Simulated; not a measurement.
**LiTaO2: magnetic states**

This session on LiTaO2 sets out to relax the cell, then find which magnetic order is lowest.

Computed with an electronic-structure code (DFT PBEsol, scalar-relativistic, plane waves, PAW, unless a step's input says otherwise).

## (1) The structure to begin with

It takes space group R-3m (No. 166, trigonal). The conventional cell has a = 2.958 Å, b = 2.958 Å, c = 14.630 Å, α = 90.00°, β = 90.00°, γ = 120.00°. Li (site symmetry -3m) has 6 O at 2.16 Å as nearest neighbours. Ta (site symmetry -3m) is surrounded by 6 O at 2.04 Å. O (site symmetry 3m) is surrounded by 3 Ta at 2.04 Å and 3 Li at 2.16 Å.

Structure file:

```xyz
4
Lattice="1.4790 0.8539 4.8766 -1.4790 0.8539 4.8766 0.0000 -1.7078 4.8766" Properties=species:S:1:pos:R:3 pbc="T T T"
Li    0.0000    0.0000    0.0000
Ta    0.0000    0.0000    7.3149
O     0.0000    0.0000    3.5541
O     0.0000    0.0000   11.0757
```

The structure is invented: a known structure type filled with these elements, not a reported compound.

## (2) Quick check of gap, pressure and forces

Input file input.yaml:

```yaml
crystal:
  lattice:
    - [1.479, 0.8539010481, 4.8766064629]
    - [-1.479, 0.8539010481, 4.8766064629]
    - [0.0, -1.7078020963, 4.8766064629]
  atoms:
    - { symbol: Li, position: [0.0, 0.0, 0.0] }
    - { symbol: Ta, position: [0.5, 0.5, 0.5], spin: 1.0 }
    - { symbol: O, position: [0.2429356231, 0.2429356231, 0.2429356231] }
    - { symbol: O, position: [0.7570643769, 0.7570643769, 0.7570643769] }
basis:
  ecutwfc: 420
kpoints:
  mp_grid: { grid: [6, 6, 6] }
hamiltonian:
  xc: pbesol
scf:
  occupations: { method: gaussian, width: 0.1 }
  lower_state_search: "off"
output:
  forces: true
  stress: true
  eigenvalues: true
  populations: true
magnetization:
  spin_polarized: true
```

Started as:

```bash
dft run input.yaml --threads 1 --pin off --max-ram 2560MiB --backend cpu --events-out ev --progress --plain --runs-dir out
```

What it wrote, shortened:

```text
Warning: RAYON_NUM_THREADS=1 ignored (pool sized by the plan → 1); use --threads N
[...]
Pseudopotentials: kind: paw
Pseudopotential: Li, paw, valence charge 3, recommended cutoff 420 eV (normal), Li.paw
Pseudopotential: Ta, paw, valence charge 13, recommended cutoff 420 eV (normal), Ta.paw
Pseudopotential: O, paw, valence charge 6, recommended cutoff 420 eV (normal), O.paw
Functional definition: PBEsol
[...]
Crystal: 4 atoms, lattice volume = 36.953 Å³
Basis set: ecut = 420 eV, 707 PW (Γ), FFT grids on a1−a3, a2−a3, a3, exchange–correlation on 40×40×72 points (8 copies of the dense FFT grid, shifted against one another)
Bands: 19, of which v1, the nominal top of the filled ones, is band 14 counted from 1 (13 counted from 0)
Symmetry: 12 space group operations
Space group: R-3m (ITA 166), of the structure as read, at distance tolerance 3.3e-5 Å
[...]
WARN: the starting moments were not kept: the SCF closed with an absolute magnetisation of 3.3e-6 μB, where they sum to 1 μB in size (1 site). That is at most 0.1 of that sum. Measured as dr2_m measures the in/out step, that magnetisation stands 2.8e-12 eV from none, at or under the [...]
  atom   1  Li    -0.00000000     0.00000000    -0.00000000
  atom   2  Ta    -0.00000000     0.00000000     0.00000000
  atom   3  O      0.00000000    -0.00000000     4.20818205
  atom   4  O      0.00000000     0.00000000    -4.20818205
[...]
--- Stress (GPa, compression-positive) ---
       18.974414       0.000000       0.000000
        0.000000      18.974414      -0.000000
        0.000000      -0.000000      40.095867
  P = ⅓ Tr σ = 26.0149 GPa (260.149 kbar)
--- Band table (eV; the first three rows and the last of 64) ---
  k-point 0 ↑: bands = ["-53.3361", "-31.2088", "-20.2699", "-19.6583", "-19.6583", "-6.8385", "-4.7657", "5.6296", "7.4204", "7.4204", "10.0732", "10.3983", "10.3983", "15.8268", "15.8268", "16.9222", "17.0576", "19.9212", "20.9080"]
[...]
--- Löwdin populations: 4 sites ---
  site symbol       q [e]    m [muB]
     0     Li      2.2826     0.0000
     1     Ta     12.1159    -0.0000
     2      O      6.7228    -0.0000
     3      O      6.7228    -0.0000
  spilling = 0.005563 (of n_electrons = 28.000000)
```

It took 4.3 s on 1 thread of Arm Neoverse V2, shared host; peak memory 0.31 GiB.

Per atom:

| atom | Löwdin electrons |
| --- | --- |
| Li1 | 2.28 |
| Ta2 | 12.12 |
| O3 | 6.72 |
| O4 | 6.72 |

The Löwdin counts miss 0.16 of the 28 electrons, which the atomic orbitals do not span, so they are no charges.

The probe gives pressure 26.0 GPa, largest force 4.21 eV/Å, gap on this mesh none (metal). With stress or forces this large, a rough relaxation on a coarse mesh goes ahead of the careful one.

## (3) Rough relaxation on the coarse mesh

input.yaml, as its differences from that of step 2:

```diff
@@ -7,3 +7,3 @@
     - { symbol: Li, position: [0.0, 0.0, 0.0] }
-    - { symbol: Ta, position: [0.5, 0.5, 0.5], spin: 1.0 }
+    - { symbol: Ta, position: [0.5, 0.5, 0.5] }
     - { symbol: O, position: [0.2429356231, 0.2429356231, 0.2429356231] }
@@ -18,3 +18,2 @@
   occupations: { method: gaussian, width: 0.1 }
-  lower_state_search: "off"
 output:
@@ -23,4 +22,6 @@
   eigenvalues: true
-  populations: true
-magnetization:
-  spin_polarized: true
+relax:
+  adjacent_minimum: "off"
+  f_tol: 0.05
+  max_steps: 80
+  cell: { stress_tol: 0.5 }
```

Started as:

```bash
dft run input.yaml --threads 1 --pin off --max-ram 2560MiB --backend cpu --events-out ev --progress --plain --runs-dir out
```

What it wrote:

```text
Warning: RAYON_NUM_THREADS=1 ignored (pool sized by the plan → 1); use --threads N
basis.fft_grid_basis auto: the FFT boxes are laid along the combinations [[1, 0, -1], [0, 1, -1], [0, 0, 1]] of the cell's own vectors, 2.958, 2.958 and 5.167 Å long. The dense box has 20×20×36 points. Along the cell's own vectors, as sized, it would have 36×36×36, 3.24 times as many. Of the 12 symmetry operations that the crystal satisfies within crystal.symmetry.tolerance (time reversal apart; of a slab, those that keep its plane) the dense box along the cell's own vectors carries 12, and the one as laid loses 8 of those. basis.fft_grid_basis: typed keeps the cell's own vectors: state it where this run's energies or levels are differenced outside the engine with another run's, or held beside a run that keeps those vectors.
Engine: dft, aarch64-unknown-linux-gnu
Pseudopotentials: kind: paw
Pseudopotential: Li, paw, valence charge 3, recommended cutoff 420 eV (normal), Li.paw
Pseudopotential: Ta, paw, valence charge 13, recommended cutoff 420 eV (normal), Ta.paw
Pseudopotential: O, paw, valence charge 6, recommended cutoff 420 eV (normal), O.paw
Functional definition: PBEsol
  exchange = pbesol_x
  correlation = pbesol_c
Crystal: 4 atoms, lattice volume = 36.953 Å³
Basis set: ecut = 420 eV, 707 PW (Γ), FFT grids on a1−a3, a2−a3, a3, exchange–correlation on 40×40×72 points (8 copies of the dense FFT grid, shifted against one another)
Bands: 18, of which v1, the nominal top of the filled ones, is band 14 counted from 1 (13 counted from 0)
Symmetry: 12 space group operations
Space group: R-3m (ITA 166), of the structure as read, at distance tolerance 3.3e-5 Å
k-points: 32 of 216
Non-local potential: Li, projectors of the file, l = 0: 3, l = 1: 2, l = 2: 1
Non-local potential: Ta, projectors of the file, l = 0: 3, l = 1: 2, l = 2: 2, l = 3: 1
Non-local potential: O, projectors of the file, l = 0: 2, l = 1: 2, l = 2: 1
PAW form: soft (Blöchl's): semilocal exchange-correlation on the pseudo side does not see the compensation charge
PAW frozen core: Ta, regenerated for the run's functional, and the local potential with it (the file was generated under x = pbe(κ = 0.804, μ = 0.2195149727645171), c = pbe(β = 0.06672455060314922))
PAW frozen core: O, regenerated for the run's functional, and the local potential with it (the file was generated under x = pbe(κ = 0.804, μ = 0.2195149727645171), c = pbe(β = 0.06672455060314922))
PAW one-centre angular grid: Li, 110 points (default); XC on 64 Gauss nodes
PAW one-centre angular grid: Ta, 590 points (default); XC on 64 Gauss nodes
PAW one-centre angular grid: O, 110 points (default); XC on 64 Gauss nodes
Initial density: superposition of atomic densities (neutral atoms: chi_scale 0, normalization atom), corrected by the library's trained network
Initial wavefunctions: pseudopotential atomic-orbital guess
Functional: x = pbesol(κ = 0.804, μ = 0.12345679012345678), c = pbesol(β = 0.046)
SCF iter   1: F=—  HF=-11134.055692 eV  |F-HF|=—  |Δ(HF+E_count)|=         —  Δρ=1.51e-2  dr2=6.04e-2  ethr=1.77e-3  ⟨swp⟩=5.2  Hψ=2835  notcnv=0
preconditioner: auto → Kerker (q_TF=auto, 2.605 Å⁻¹)  [metal: Δε(μ)=0.039 eV  Ē_g=12.937 eV  σ=0.100 eV  W_gap=0.22  n_scr=16 (ndim 8)  ℏωp=25.9 eV  f_vac=0.000  D(μ)=1.41/eV (n_scr^D=16)]
SCF iter   2: F=—  HF=-11134.039801 eV  |F-HF|=—  |Δ(HF+E_count)|=   1.59e-2  Δρ=3.81e-3  dr2=3.12e-3  ethr=2.16e-4  ⟨swp⟩=2.3  Hψ=1095  notcnv=0
SCF iter   3: F=—  HF=-11134.039065 eV  |F-HF|=—  |Δ(HF+E_count)|=   7.36e-4  Δρ=1.85e-3  dr2=8.89e-4  ethr=1.11e-5  ⟨swp⟩=1.5  Hψ=751  notcnv=0
SCF iter   4: F=—  HF=-11134.038843 eV  |F-HF|=—  |Δ(HF+E_count)|=   2.22e-4  Δρ=2.73e-4  dr2=3.16e-5  ethr=3.17e-6  ⟨swp⟩=2.9  Hψ=1027  notcnv=0
SCF iter   5: F=—  HF=-11134.038839 eV  |F-HF|=—  |Δ(HF+E_count)|=   3.89e-6  Δρ=5.95e-5  dr2=2.62e-6  ethr=1.13e-7  ⟨swp⟩=2.6  Hψ=794  notcnv=0
SCF iter   6: F=—  HF=-11134.038839 eV  |F-HF|=—  |Δ(HF+E_count)|=   5.80e-7  Δρ=1.74e-5  dr2=2.96e-7  ethr=9.34e-9  ⟨swp⟩=2.3  Hψ=773  notcnv=0
SCF iter   7: F=-11134.038839 eV  HF=-11134.038839 eV  |F-HF|=3.75e-9  |Δ(HF+E_count)|=   7.06e-8  Δρ=5.24e-6  dr2=1.46e-8  ethr=3.57e-10  ⟨swp⟩=4.8  Hψ=2007  notcnv=0
SCF 1 converged in 7 iterations: F = -11134.038839 eV  dr2 = 1.46e-8
relax step   1: F+E_penalty+E_count = -11134.03883860 eV  Δ(F+E_penalty+E_count) = +0.000e0 eV  max|allowed force component| = 4.208e0 eV/Å  Δτ_max = 0.0000 Å  P = +26.015 GPa  Ω = 36.953 Å³  (7 SCF iters, dr2 threshold 1.00e-7 eV, accepted)
Crystal: 4 atoms, lattice volume = 38.165 Å³
Basis set: ecut = 420 eV, 737 PW (Γ), FFT grids on a1−a3, a2−a3, a3, exchange–correlation on 40×40×72 points (8 copies of the dense FFT grid, shifted against one another)
Initial density: handed on by an earlier stage of this run
Initial wavefunctions: those handed on with the density
iter 1 solved again at ethr=4.69e-4 eV; its pass at ethr=3.10e-3 eV (dr2=1.31e-1 eV) is discarded
SCF iter   1: F=—  HF=-11134.955271 eV  |F-HF|=—  |Δ(HF+E_count)|=         —  Δρ=2.26e-2  dr2=1.32e-1  ethr=4.69e-4  ⟨swp⟩=1.0  Hψ=3745  notcnv=0
preconditioner: auto → Kerker (q_TF=auto, 2.591 Å⁻¹)  [metal: Δε(μ)=0.099 eV  Ē_g=12.183 eV  σ=0.100 eV  W_gap=0.49  n_scr=10 (ndim 8)  ℏωp=25.5 eV  f_vac=0.000  D(μ)=1.30/eV (n_scr^D=4)]
SCF iter   2: F=—  HF=-11134.922559 eV  |F-HF|=—  |Δ(HF+E_count)|=   3.27e-2  Δρ=9.48e-3  dr2=2.83e-2  ethr=4.69e-4  ⟨swp⟩=2.0  Hψ=911  notcnv=0
SCF iter   3: F=—  HF=-11134.914896 eV  |F-HF|=—  |Δ(HF+E_count)|=   7.66e-3  Δρ=4.06e-3  dr2=5.57e-3  ethr=1.01e-4  ⟨swp⟩=1.9  Hψ=633  notcnv=0
SCF iter   4: F=—  HF=-11134.913104 eV  |F-HF|=—  |Δ(HF+E_count)|=   1.79e-3  Δρ=7.59e-4  dr2=1.61e-4  ethr=1.99e-5  ⟨swp⟩=2.3  Hψ=859  notcnv=0
SCF iter   5: F=—  HF=-11134.913079 eV  |F-HF|=—  |Δ(HF+E_count)|=   2.49e-5  Δρ=1.52e-4  dr2=1.11e-5  ethr=5.76e-7  ⟨swp⟩=2.7  Hψ=1043  notcnv=0
SCF iter   6: F=—  HF=-11134.913079 eV  |F-HF|=—  |Δ(HF+E_count)|=   1.59e-7  Δρ=5.06e-5  dr2=1.82e-6  ethr=3.97e-8  ⟨swp⟩=2.2  Hψ=880  notcnv=0
SCF iter   7: F=-11134.913078 eV  HF=-11134.913079 eV  |F-HF|=8.75e-8  |Δ(HF+E_count)|=   3.30e-7  Δρ=1.01e-5  dr2=1.20e-7  ethr=1.43e-9  ⟨swp⟩=5.8  Hψ=2432  notcnv=0
SCF 2 converged in 7 iterations: F = -11134.913078 eV  dr2 = 1.20e-7
relax step   2: F+E_penalty+E_count = -11134.91307847 eV  Δ(F+E_penalty+E_count) = -8.742e-1 eV  max|allowed force component| = 8.419e-1 eV/Å  Δτ_max = 0.1216 Å  P = -1.144 GPa  Ω = 38.165 Å³  energy of the carried Pulay correction = -5.146e-3 eV  (7 SCF iters, dr2 threshold 4.00e-7 eV, accepted)
Crystal: 4 atoms, lattice volume = 36.736 Å³
iter 1 solved again at ethr=3.65e-4 eV; its pass at ethr=3.10e-3 eV (dr2=1.02e-1 eV) is discarded
SCF iter   1: F=—  HF=-11135.060473 eV  |F-HF|=—  |Δ(HF+E_count)|=         —  Δρ=1.63e-2  dr2=1.03e-1  ethr=3.65e-4  ⟨swp⟩=1.0  Hψ=3883  notcnv=0
preconditioner: auto → Kerker (q_TF=auto, 2.608 Å⁻¹)  [metal: Δε(μ)=0.090 eV  Ē_g=11.960 eV  σ=0.100 eV  W_gap=0.48  n_scr=10 (ndim 8)  ℏωp=26.0 eV  f_vac=0.000  D(μ)=1.68/eV (n_scr^D=16)]
SCF iter   2: F=—  HF=-11135.042284 eV  |F-HF|=—  |Δ(HF+E_count)|=   1.82e-2  Δρ=8.18e-3  dr2=2.68e-2  ethr=3.65e-4  ⟨swp⟩=2.5  Hψ=797  notcnv=0
SCF iter   3: F=—  HF=-11135.035716 eV  |F-HF|=—  |Δ(HF+E_count)|=   6.57e-3  Δρ=3.46e-3  dr2=7.85e-3  ethr=9.57e-5  ⟨swp⟩=2.3  Hψ=859  notcnv=0
SCF iter   4: F=—  HF=-11135.033784 eV  |F-HF|=—  |Δ(HF+E_count)|=   1.93e-3  Δρ=8.67e-4  dr2=4.53e-4  ethr=2.80e-5  ⟨swp⟩=2.5  Hψ=889  notcnv=0
SCF iter   5: F=—  HF=-11135.033699 eV  |F-HF|=—  |Δ(HF+E_count)|=   8.50e-5  Δρ=1.84e-4  dr2=2.89e-5  ethr=1.62e-6  ⟨swp⟩=2.3  Hψ=772  notcnv=0
SCF iter   6: F=—  HF=-11135.033745 eV  |F-HF|=—  |Δ(HF+E_count)|=   4.60e-5  Δρ=5.79e-5  dr2=2.56e-6  ethr=1.03e-7  ⟨swp⟩=2.0  Hψ=757  notcnv=0
SCF iter   7: F=-11135.033744 eV  HF=-11135.033744 eV  |F-HF|=7.31e-9  |Δ(HF+E_count)|=   5.50e-7  Δρ=1.62e-5  dr2=1.01e-7  ethr=1.43e-9  ⟨swp⟩=6.2  Hψ=2727  notcnv=0
SCF 3 converged in 7 iterations: F = -11135.033744 eV  dr2 = 1.01e-7
relax step   3: F+E_penalty+E_count = -11135.03374433 eV  Δ(F+E_penalty+E_count) = -1.207e-1 eV  max|allowed force component| = 5.364e-1 eV/Å  Δτ_max = 0.0612 Å  P = +0.751 GPa  Ω = 36.736 Å³  energy of the carried Pulay correction = +9.376e-4 eV  (7 SCF iters, dr2 threshold 4.00e-7 eV, accepted)
[... 10 lines left out ...]
relax step   4: F+E_penalty+E_count = -11135.05508661 eV  Δ(F+E_penalty+E_count) = -2.134e-2 eV  max|allowed force component| = 1.266e-1 eV/Å  Δτ_max = 0.0260 Å  P = -0.304 GPa  Ω = 37.363 Å³  energy of the carried Pulay correction = -1.761e-3 eV  (6 SCF iters, dr2 threshold 4.00e-7 eV, accepted)
[... 9 lines left out ...]
relax step   5: F+E_penalty+E_count = -11135.05880669 eV  Δ(F+E_penalty+E_count) = -3.720e-3 eV  max|allowed force component| = 5.902e-3 eV/Å  Δτ_max = 0.0052 Å  P = +0.077 GPa  Ω = 37.207 Å³  energy of the carried Pulay correction = -1.092e-3 eV  (5 SCF iters, dr2 threshold 4.00e-7 eV, accepted)
[... 11 lines left out ...]
relax step   6: F+E_penalty+E_count = -11135.07469346 eV  Δ(F+E_penalty+E_count) = -1.589e-2 eV  max|allowed force component| = 6.355e-3 eV/Å  Δτ_max = 0.0000 Å  P = +0.634 GPa  Ω = 37.207 Å³  stress off target by 1.94e0 GPa  SCF on the basis re-selected at this cell (its energy is not comparable with the rows above)  (6 SCF iters)
[... 10 lines left out ...]
relax step   7: F+E_penalty+E_count = -11135.07567375 eV  Δ(F+E_penalty+E_count) = -9.803e-4 eV  max|allowed force component| = 3.070e-2 eV/Å  Δτ_max = 0.0012 Å  P = +0.490 GPa  Ω = 37.256 Å³  energy of the carried Pulay correction = -2.316e-4 eV  (5 SCF iters, dr2 threshold 4.00e-7 eV, accepted)
[... 8 lines left out ...]
relax step   8: F+E_penalty+E_count = -11135.07548032 eV  Δ(F+E_penalty+E_count) = +1.934e-4 eV  max|allowed force component| = 5.442e-4 eV/Å  Δτ_max = 0.0049 Å  P = -0.025 GPa  Ω = 37.432 Å³  energy of the carried Pulay correction = -1.053e-3 eV  (4 SCF iters, dr2 threshold 4.00e-7 eV, accepted)
iter 1 solved again at ethr=1.00e-7 eV; its pass at ethr=3.10e-3 eV (dr2=2.80e-5 eV) is discarded
SCF iter   1: F=—  HF=-11135.076498 eV  |F-HF|=—  |Δ(HF+E_count)|=         —  Δρ=1.60e-4  dr2=6.11e-7  ethr=1.00e-7  ⟨swp⟩=2.9  Hψ=4107  notcnv=0
preconditioner: auto → Kerker (q_TF=auto, 2.599 Å⁻¹)  [metal: Δε(μ)=0.057 eV  Ē_g=12.117 eV  σ=0.100 eV  W_gap=0.31  n_scr=10 (ndim 8)  ℏωp=25.7 eV  f_vac=0.000  D(μ)=1.82/eV (n_scr^D=16)]
SCF iter   2: F=—  HF=-11135.076504 eV  |F-HF|=—  |Δ(HF+E_count)|=   6.09e-6  Δρ=8.16e-5  dr2=2.06e-7  ethr=2.18e-9  ⟨swp⟩=2.3  Hψ=823  notcnv=0
SCF iter   3: F=—  HF=-11135.076510 eV  |F-HF|=—  |Δ(HF+E_count)|=   6.03e-6  Δρ=1.28e-5  dr2=5.41e-8  ethr=7.36e-10  ⟨swp⟩=2.1  Hψ=786  notcnv=0
SCF iter   4: F=—  HF=-11135.076510 eV  |F-HF|=—  |Δ(HF+E_count)|=   4.14e-8  Δρ=4.97e-6  dr2=1.24e-8  ethr=1.93e-10  ⟨swp⟩=2.3  Hψ=812  notcnv=0
SCF iter   5: F=-11135.076510 eV  HF=-11135.076510 eV  |F-HF|=1.47e-10  |Δ(HF+E_count)|=   1.42e-8  Δρ=1.05e-6  dr2=5.04e-10  ethr=1.43e-11  ⟨swp⟩=4.8  Hψ=1933  notcnv=0
SCF 9 converged in 5 iterations: F = -11135.076510 eV  dr2 = 5.04e-10
relax step   9: F+E_penalty+E_count = -11135.07650989 eV  Δ(F+E_penalty+E_count) = -1.030e-3 eV  max|allowed force component| = 8.358e-4 eV/Å  Δτ_max = 0.0000 Å  P = -0.014 GPa  Ω = 37.432 Å³  stress off target by 1.09e-1 GPa  SCF on the basis re-selected at this cell (its energy is not comparable with the rows above)  (5 SCF iters)
basis re-selected at this cell: Δ(F+E_penalty+E_count) = -1.030e-3 eV, ΔP = +0.011 GPa vs the last step (what re-selecting the basis moved, of the pressure what is left beyond the Pulay correction that the steps carried, after the strain that the cell walked since its last selection, with what the two solves' SCF thresholds leave and, on support functions, any second-order correction that the steps lacked; it is no measure of the basis error at this ecutwfc). This SCF's stress stands 1.09e-1 GPa from its target on what of the cell is left free (relax.cell.stress_tol is 5.00e-1 GPa) and its largest allowed force component is 8.36e-4 eV/Å (relax.f_tol is 5.00e-2 eV/Å): within both
SCF converged after 5 iterations
Free energy (F): -11135.076510 eV
Harris-Foulkes:  -11135.076510 eV  (|F-HF|=1.47e-10)
Internal energy: -11135.067407 eV  (E = F + TS)
E sigma→0 (E₀):  -11135.071959 eV
Entropy (-TS):   -0.009103 eV (-2.276 meV/atom)
Fermi energy:    14.093229 eV
--- Per-component energies (eV) ---
  E_band       = -191.928878
  E_kinetic    = 743.344472
  E_local      = -1438.252530  (includes V_loc(G=0)·N_el)
  E_nonlocal   = 81.427796
  E_hartree    = 514.197872
  E_xc         = -375.627832
  E_vxc        = -407.688697  (∫ρ·V_xc dr)
  E_paw        = -8597.516435  (= ΣΔE_a)
  E_vpaw       = -199.160724  (= ΣTr[D̂ρ^β])
  E_aug_tail   = 0.005031  (compensation charges beyond the density's cutoff)
  E_ewald      = -2062.930004
  E_core_change = 0.284222  (= ΣΔE_core)
  E_smearing   = -0.009103  (= −TS)
  E_closure    = -0.000000  (closes the sum)
  Σ components = -11135.076510   (vs F -11135.076510, Δ=0.00e0)
--- Forces (eV/Å), atoms counted from 1 ---
  atom   1  Li     0.00000000     0.00000000    -0.00000000
  atom   2  Ta    -0.00000000    -0.00000000     0.00000000
  atom   3  O      0.00000000     0.00000000    -0.00083578
  atom   4  O     -0.00000000    -0.00000000     0.00083578
  max |Σ_I F_I| component: 1.08e-19 eV/Å
--- Stress (GPa, compression-positive) ---
       -0.075392       0.000000      -0.000000
        0.000000      -0.075392      -0.000000
       -0.000000      -0.000000       0.109183
  P = ⅓ Tr σ = -0.0139 GPa (-0.139 kbar)
--- Band table (eV; the first three rows and the last of 32) ---
  k-point 0: bands = ["-54.4935", "-30.7508", "-21.2539", "-20.4938", "-20.4938", "-6.5352", "-5.1256", "5.4666", "8.9255", "8.9255", "9.9560", "10.8129", "10.8129", "13.2158", "14.9464", "14.9464", "17.1569", "18.6975"]
  k-point 1: bands = ["-54.4646", "-30.7418", "-21.1737", "-20.8652", "-20.5717", "-6.1540", "-5.1963", "6.1459", "8.0438", "9.0240", "9.2667", "10.1046", "10.4537", "13.4326", "14.5468", "15.7339", "17.9705", "18.7819"]
  k-point 2: bands = ["-54.4065", "-30.7237", "-21.5538", "-21.0064", "-20.7234", "-5.6841", "-5.0428", "6.5898", "6.9222", "8.2446", "8.7538", "9.3406", "10.2810", "12.5364", "16.4951", "17.7751", "18.4220", "19.4418"]
  k-point 31: bands = ["-54.4935", "-30.7512", "-21.2534", "-20.4939", "-20.4939", "-6.3624", "-5.3569", "6.2834", "8.4068", "8.9736", "8.9736", "10.7332", "10.7332", "13.9387", "14.9990", "14.9990", "17.4580", "18.6111"]
--- Relaxed structure (7 steps of the walk, 7 accepted, 2 SCFs on fresh bases) ---
  F+E_penalty+E_count = -11135.07650989 eV   max|allowed force component| = 8.358e-4 eV/Å   (the final SCF, on the basis selected at the relaxed cell)
  cell:  # Å, volume = 37.4324 Å³
    - [1.4225990690101946, 0.8213379554236987, 5.3393960005930525]
    - [-1.4225990690101946, 0.8213379554236987, 5.3393960005930525]
    - [-4.207853530392283e-33, -1.642675910902142, 5.33939600058463]
  atoms:
    - { symbol: Li, position: [8.62249108449237e-30, 8.622369005339287e-30, -1.7244840343242108e-29] }
    - { symbol: Ta, position: [0.4999999999999999, 0.4999999999999999, 0.4999999999999999] }
    - { symbol: O, position: [0.25358951192992196, 0.25358951192992196, 0.25358951192992196] }
    - { symbol: O, position: [0.7464104880700777, 0.7464104880700777, 0.7464104880700777] }
```

It took 12 s on 1 thread of Arm Neoverse V2, shared host; peak memory 0.32 GiB.

Step by step:

| step | energy from step 1 (eV/cell) | largest force component (eV/Å) | pressure (GPa) | volume (Å³) |
| --- | --- | --- | --- | --- |
| 1 | 0.0000 | 4.2082 | 26.01 | 36.95 |
| 2 | -0.8742 | 0.8418 | -1.14 | 38.17 |
| 3 | -0.9949 | 0.5364 | 0.75 | 36.74 |
| 4 | -1.0162 | 0.1266 | -0.30 | 37.36 |
| 5 | -1.0200 | 0.0059 | 0.08 | 37.21 |
| 6 | -1.0359 | 0.0064 | 0.63 | 37.21 |
| 7 | -1.0368 | 0.0307 | 0.49 | 37.26 |
| 8 | -1.0366 | 0.0005 | -0.02 | 37.43 |
| 9 | -1.0377 | 0.0008 | -0.01 | 37.43 |

Step 1 is the start. Steps 6, 9 each repeat the geometry before them on a plane-wave basis chosen anew, so the energy can jump there without any move.

Lengths and angles in the start's conventional setting:

|  | before | after | change |
| --- | --- | --- | --- |
| a (Å) | 2.958 | 2.845 | -3.8 % |
| b (Å) | 2.958 | 2.845 | -3.8 % |
| c (Å) | 14.630 | 16.018 | +9.5 % |
| volume (Å³/atom) | 9.24 | 9.36 | +1.3 % |
| shortest distance (Å) | 2.040 | 2.081 | +2.0 % |
| space group (0.01 Å) | R-3m | R-3m | same |

The run keeps the 12 symmetry operations of the start, so it could not have lowered the symmetry.

(Part 1 of 3 ends here.)
